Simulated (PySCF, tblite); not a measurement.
# C5H7GaS: geometry, infrared bands and NMR shifts

What infrared bands and NMR shifts should C5H7GaS (`Cc1ccs[c]1[GaH2]`) show?

Computed with tblite 0.8.0 and PySCF 2.14.0, with density-fitted response routines of our own, on a single molecule in the gas phase. Atoms are numbered from 0 throughout.

### 1 The molecule as given

14 atoms, charge 0, multiplicity 1; geometry from: force field or distance geometry start.

Bonds of the start (Å): C0–C1 1.50, C1–C2 1.34, C2–C3 1.34, C3–S4 1.85, S4–C5 1.77, C5–Ga6 2.18, C5–C1 1.38, C0–H7 1.11, C0–H8 1.11, C0–H9 1.11, C2–H10 1.12, C3–H11 1.09, Ga6–H12 1.57, Ga6–H13 1.67.

### 2 Optimising the geometry with GFN2-xTB

The job: settings as JSON, then the geometry in Å.

```
{"job": {"kind": "relax", "xc": "GFN2-xTB", "basis": "xTB"}, "charge": 0, "multiplicity": 1}
C      0.158800     1.655500    -0.441800
C     -0.439800     0.319700    -0.095200
C     -1.742000     0.010900    -0.203600
C     -2.116500    -1.227900     0.145800
S     -0.621800    -2.145300     0.722900
C      0.346600    -0.700800     0.389100
Ga     2.496800    -0.493600     0.682900
H      1.193800     1.432600    -0.784700
H      0.233700     2.320800     0.447000
H     -0.484900     2.088600    -1.241800
H     -2.491100     0.752400    -0.584100
H     -3.107100    -1.675900     0.136500
H      3.017100    -1.782500     1.410100
H      3.555900    -0.555000    -0.605400
```

Launch:

```bash
$ OMP_NUM_THREADS=1 python probes_run.py task.json out
```

This one command runs all jobs of the session in turn.

The log of the run:

```text
step      E/eV     max force
  0    -506.72821    4.230
  1    -507.05443    1.847
  2    -507.21236    1.690
  3    -507.40526    1.601
  4    -507.51519    1.454
  5    -507.69958    0.825
  6    -507.75317    0.700
  7    -507.79193    0.353
  8    -507.80656    0.339
  9    -507.81458    0.234
 10    -507.82044    0.178
 11    -507.82666    0.212
 12    -507.83118    0.168
 13    -507.83409    0.124
 14    -507.83631    0.125
 15    -507.83873    0.130
 16    -507.84088    0.127
 17    -507.84217    0.083
 18    -507.84283    0.052
 19    -507.84335    0.056
 20    -507.84387    0.053
 21    -507.84431    0.045
 22    -507.84465    0.044
 23    -507.84502    0.058
 24    -507.84555    0.081
 25    -507.84627    0.082
 26    -507.84714    0.091
 27    -507.84821    0.092
 28    -507.84970    0.130
 29    -507.85190    0.186
 30    -507.85470    0.191
 31    -507.85756    0.136
 32    -507.85962    0.101
 33    -507.86089    0.096
 34    -507.86191    0.091
 35    -507.86277    0.081
 36    -507.86348    0.114
 37    -507.86414    0.097
 38    -507.86495    0.082
 39    -507.86610    0.079
 40    -507.86701    0.074
 41    -507.86826    0.088
 42    -507.86971    0.129
 43    -507.87177    0.160
 44    -507.87411    0.147
 45    -507.87592    0.112
 46    -507.87569    0.122
 47    -507.87760    0.064
 48    -507.87797    0.061
 49    -507.87854    0.047
 50    -507.87885    0.050
 51    -507.87931    0.063
 52    -507.87970    0.058
 53    -507.88007    0.043
 54    -507.88042    0.044
 55    -507.88085    0.057
 56    -507.88129    0.076
 57    -507.88171    0.083
 58    -507.88208    0.054
 59    -507.88241    0.039
 60    -507.88261    0.046
 61    -507.88321    0.077
 62    -507.88421    0.094
 63    -507.88540    0.076
 64    -507.88622    0.059
 65    -507.88673    0.050
 66    -507.88708    0.046
 67    -507.88729    0.044
 68    -507.88744    0.038
 69    -507.88759    0.031
 70    -507.88778    0.026
 71    -507.88786    0.021
 72    -507.88798    0.022
 73    -507.88804    0.021
 74    -507.88809    0.016
 75    -507.88812    0.012
 76    -507.88814    0.011
 77    -507.88817    0.013
 78    -507.88821    0.014
 79    -507.88827    0.016
 80    -507.88833    0.016
 81    -507.88836    0.014
 82    -507.88839    0.016
 83    -507.88843    0.018
 84    -507.88849    0.018
 85    -507.88856    0.018
 86    -507.88861    0.013
 87    -507.88864    0.011
 88    -507.88867    0.013
 89    -507.88871    0.022
 90    -507.88878    0.028
 91    -507.88885    0.023
 92    -507.88890    0.021
 93    -507.88893    0.018
 94    -507.88898    0.016
 95    -507.88907    0.030
 96    -507.88921    0.040
 97    -507.88936    0.036
 98    -507.88949    0.033
 99    -507.88959    0.025
100    -507.88968    0.023
101    -507.88977    0.024
102    -507.88984    0.013
103    -507.88986    0.006
```

Relaxation path: (not every step is listed)

```tsv
step	energy from step 0 (eV)	largest force (eV/Å)
0	0.0000	4.2300
1	-0.3262	1.8467
2	-0.4841	1.6903
3	-0.6771	1.6014
4	-0.7870	1.4543
5	-0.9714	0.8254
6	-1.0250	0.7005
7	-1.0637	0.3533
8	-1.0784	0.3387
17	-1.1140	0.0829
26	-1.1189	0.0906
35	-1.1346	0.0808
44	-1.1459	0.1474
53	-1.1519	0.0430
62	-1.1560	0.0944
71	-1.1596	0.0212
80	-1.1601	0.0157
89	-1.1605	0.0225
98	-1.1613	0.0332
99	-1.1614	0.0254
100	-1.1615	0.0234
101	-1.1616	0.0236
102	-1.1616	0.0131
103	-1.1617	0.0060
```

Distances of close pairs at the start and the end, largest changes first:

```tsv
bond	before (Å)	after (Å)	change (Å)
C5–Ga6	2.180	1.978	-0.202
C3–S4	1.846	1.717	-0.129
Ga6–H13	1.669	1.573	-0.096
C1–C2	1.343	1.416	+0.074
C2–H10	1.121	1.076	-0.044
S4–C5	1.771	1.744	-0.027
C0–H9	1.114	1.090	-0.025
C0–H8	1.113	1.090	-0.023
```

The final coordinates are the input of the step that follows.

### 3 Vibrational analysis with GFN2-xTB

The job: settings as JSON, then the geometry in Å.

```
{"job": {"kind": "ir", "xc": "GFN2-xTB", "basis": "xTB"}, "charge": 0, "multiplicity": 1}
C      0.198517     1.652679    -0.574913
C     -0.385125     0.346310    -0.141851
C     -1.769504     0.047542    -0.118094
C     -2.028078    -1.212525     0.315715
S     -0.593290    -2.069965     0.708823
C      0.396543    -0.699829     0.279492
Ga     2.352069    -0.932638     0.461168
H      1.290004     1.602484    -0.508683
H     -0.160588     2.462366     0.059921
H     -0.086966     1.877500    -1.602181
H     -2.533442     0.745629    -0.414118
H     -2.978140    -1.696488     0.428861
H      2.894967    -2.296735     1.007397
H      3.402355     0.173197     0.076297
```

The log of the run:

```text
mode    cm-1     km/mol
  1      83.2      0.03
  2      96.5      0.40
  3     106.4      0.95
  4     135.4      0.14
  5     229.3      6.93
  6     233.0      0.47
  7     350.5     28.01
  8     397.6     50.46
  9     419.3    101.00
 10     433.5    153.50
 11     546.8      3.75
 12     554.3      0.02
 13     660.5      7.32
 14     706.9    454.56
 15     751.3     12.17
 16     827.8     19.47
 17     833.4      2.78
 18     882.4     28.83
 19     964.1      9.03
 20    1019.5      5.63
 21    1026.5      6.86
 22    1088.0      0.78
 23    1187.2      6.84
 24    1375.9      0.67
 25    1393.9     15.51
 26    1424.4      3.06
 27    1448.4      4.57
 28    1470.3     10.26
 29    1542.3     35.98
 30    1599.6    346.85
 31    1657.5    598.37
 32    2947.9     21.47
 33    3001.2     17.79
 34    3012.7     21.26
 35    3116.0     23.60
 36    3157.4      8.09
```

The strongest bands and the atoms that carry them (share of the mass-weighted mode):

```tsv
cm⁻¹	km/mol	atoms
398	50.5	C3 24 %, H12 18 %, H13 15 %, C5 12 %
419	101.0	H12 38 %, H13 33 %
434	153.5	H12 31 %, H13 27 %, C5 18 %
707	454.6	H13 53 %, H12 45 %
882	28.8	C5 77 %
1542	36.0	C1 31 %, C2 26 %, C3 17 %, C5 16 %
1600	346.9	H13 77 %, H12 19 %
1658	598.4	H12 79 %, H13 19 %
```

### 4 Shielding tensors: PBE0/pcSseg-1

The job, as its differences from that of step 3:

```diff
@@ -1,2 +1,2 @@
-{"job": {"kind": "ir", "xc": "GFN2-xTB", "basis": "xTB"}, "charge": 0, "multiplicity": 1}
+{"job": {"kind": "nmr", "xc": "PBE0", "basis": "pcSseg-1"}, "charge": 0, "multiplicity": 1}
 C      0.198517     1.652679    -0.574913
```

Method: GIAO PBE0/pcSseg-1 NMR shielding, non-relativistic, gas phase.

The log of the run:

```text
coarse grid: 56936 points
cycle   1  E = -2516.8005275967  dE =  4.904e-01  |g| = 1.002e+00  |ddm| = 3.869e+00
cycle   2  E = -2516.7127934156  dE =  8.773e-02  |g| = 1.215e+00  |ddm| = 1.367e+00
cycle   3  E = -2516.8882525165  dE = -1.755e-01  |g| = 1.673e-01  |ddm| = 9.841e-01
cycle   4  E = -2516.8944956868  dE = -6.243e-03  |g| = 8.172e-02  |ddm| = 2.905e-01
cycle   5  E = -2516.8960579895  dE = -1.562e-03  |g| = 1.311e-02  |ddm| = 8.980e-02
cycle   6  E = -2516.8960950273  dE = -3.704e-05  |g| = 5.288e-03  |ddm| = 1.589e-02
cycle   7  E = -2516.8961015493  dE = -6.522e-06  |g| = 1.267e-03  |ddm| = 5.309e-03
final grid: 118680 points
cycle   8  E = -2516.8961355344  dE =  7.498e-07  |g| = 2.080e-03  |ddm| = 3.105e-03
cycle   9  E = -2516.8961323138  dE =  3.221e-06  |g| = 3.980e-03  |ddm| = 5.824e-03
cycle  10  E = -2516.8961366851  dE = -4.371e-06  |g| = 3.030e-04  |ddm| = 4.061e-03
cycle  11  E = -2516.8961367078  dE = -2.275e-08  |g| = 3.751e-05  |ddm| = 2.997e-04
cycle  12  E = -2516.8961367082  dE = -3.256e-10  |g| = 7.542e-06  |ddm| = 4.413e-05
converged SCF energy = -2516.8961367082

GIAO shielding tensors (ppm)
atom      isotropic    diamagn.    paramagn.     s11        s22        s33       span
  0 C      166.122     245.529     -79.407    154.844    156.059    187.462     32.618
  1 C       33.699     257.587    -223.888    -45.956      8.116    138.938    184.895
  2 C       54.717     250.323    -195.605    -26.834     46.320    144.667    171.500
  3 C       41.147     262.050    -220.903    -52.655     32.891    143.205    195.860
  4 S      233.226    1057.796    -824.570     89.579    249.986    360.113    270.534
  5 C       33.628     260.649    -227.021    -44.859      8.312    137.431    182.290
  6 Ga    1240.736    2636.908   -1396.172   1079.974   1203.138   1439.096    359.121
  7 H       28.270      30.455      -2.185     21.506     30.229     33.074     11.567
  8 H       28.991      28.559       0.432     24.430     27.009     35.533     11.102
  9 H       28.994      28.593       0.401     24.354     27.093     35.537     11.182
 10 H       24.386      31.916      -7.530     21.040     25.087     27.030      5.990
 11 H       24.003      30.932      -6.929     21.383     23.482     27.143      5.759
 12 H       25.354      27.356      -2.001     20.006     21.165     34.892     14.886
 13 H       24.996      27.301      -2.305     19.882     20.967     34.138     14.256
```

Wall time 16 s (1 thread of AMD EPYC 9B45, shared host); peak memory 0.86 GiB.

Shifts follow as δ = σ(reference) − σ, with reference shieldings (ppm) from runs at the same level and on the same kind of geometry: 1H TMS 31.72, 13C TMS 186.9, 33S CS2 504. The references are single molecules in the gas phase. Atoms listed in one row are averaged.

```tsv
atoms	environment	σ (ppm)	δ (ppm)
C5	substituted aromatic carbon next to the ring sulfur	33.6	153.3
C1	substituted aromatic carbon	33.7	153.2
C3	aromatic CH next to the ring sulfur	41.1	145.8
C2	aromatic CH	54.7	132.2
C0	methyl carbon on an aromatic ring	166.1	20.8
H11	hydrogen on an aromatic CH next to the ring sulfur	24.00	7.71
H10	hydrogen on an aromatic CH	24.39	7.33
H12, H13	hydrogen on a Ga bonded to C	25.18	6.54
H7, H8, H9	hydrogen on a methyl carbon on an aromatic ring	28.75	2.97
S4	aromatic ring sulfur	233	271
Ga6	Ga bonded to C, 2 H	1241	–
```

Charges from the same density, by scheme (e):

```tsv
atoms	Mulliken	IAO	Hirshfeld	ESP fit
C0	-0.13	-0.42	-0.12	-0.63
C1	-0.25	0.01	-0.01	0.43
C2	0.00	-0.19	-0.08	-0.39
C3	-0.25	-0.30	-0.08	-0.20
S4	0.27	0.35	0.09	0.01
C5	-0.65	-0.45	-0.18	-0.43
Ga6	0.61	0.48	0.40	0.73
```

Mayer bond orders: C0–C1 1.08, C1–C2 1.28, C2–C3 1.55, C3–S4 1.21, S4–C5 1.14, C5–Ga6 0.74, C5–C1 1.53.

Ring of atoms C1, C2, C3, S4, C5: NICS(0) -11.9, NICS(1) -11.6, NICS(1)zz -26.9 ppm (means of both faces).

### 5 What came out

```
                                                              quantity                                 value
                             strongest single infrared mode (GFN2-xTB)                 1658 cm⁻¹, 598 km/mol
                                          zero-point energy (GFN2-xTB)                         58.2 kcal/mol
                                13C shifts against TMS (PBE0/pcSseg-1)  153.3, 153.2, 145.8, 132.2, 20.8 ppm
1H shifts against TMS (PBE0/pcSseg-1, means over atoms taken as alike)            7.71, 7.33, 6.54, 2.97 ppm
                                33S shifts against CS2 (PBE0/pcSseg-1)                               271 ppm
                                      shieldings of Ga (PBE0/pcSseg-1)                        Ga6 1240.7 ppm
```

The optimisation took 103 steps and gained 1.162 eV; among the close pairs (by a distance rule), C5–Ga6 changed most, from 2.180 to 1.978 Å. All 36 modes are real, so the xTB geometry is a minimum. The strongest single mode, at 1658 cm⁻¹, moves mainly H12. GFN2-xTB is a fitted tight-binding method: band positions and strengths are rough. Its intensities can rank the bands wrongly. At PBE0/pcSseg-1: The widest tensor belongs to Ga6: span 359 ppm, with a paramagnetic part of -1396 ppm. NICS(1)zz of -27 ppm above the planar ring from C1 marks a diatropic (aromatic) ring current. Spin-orbit coupling is left out, which matters for shieldings and couplings at and beside the heavy atoms.
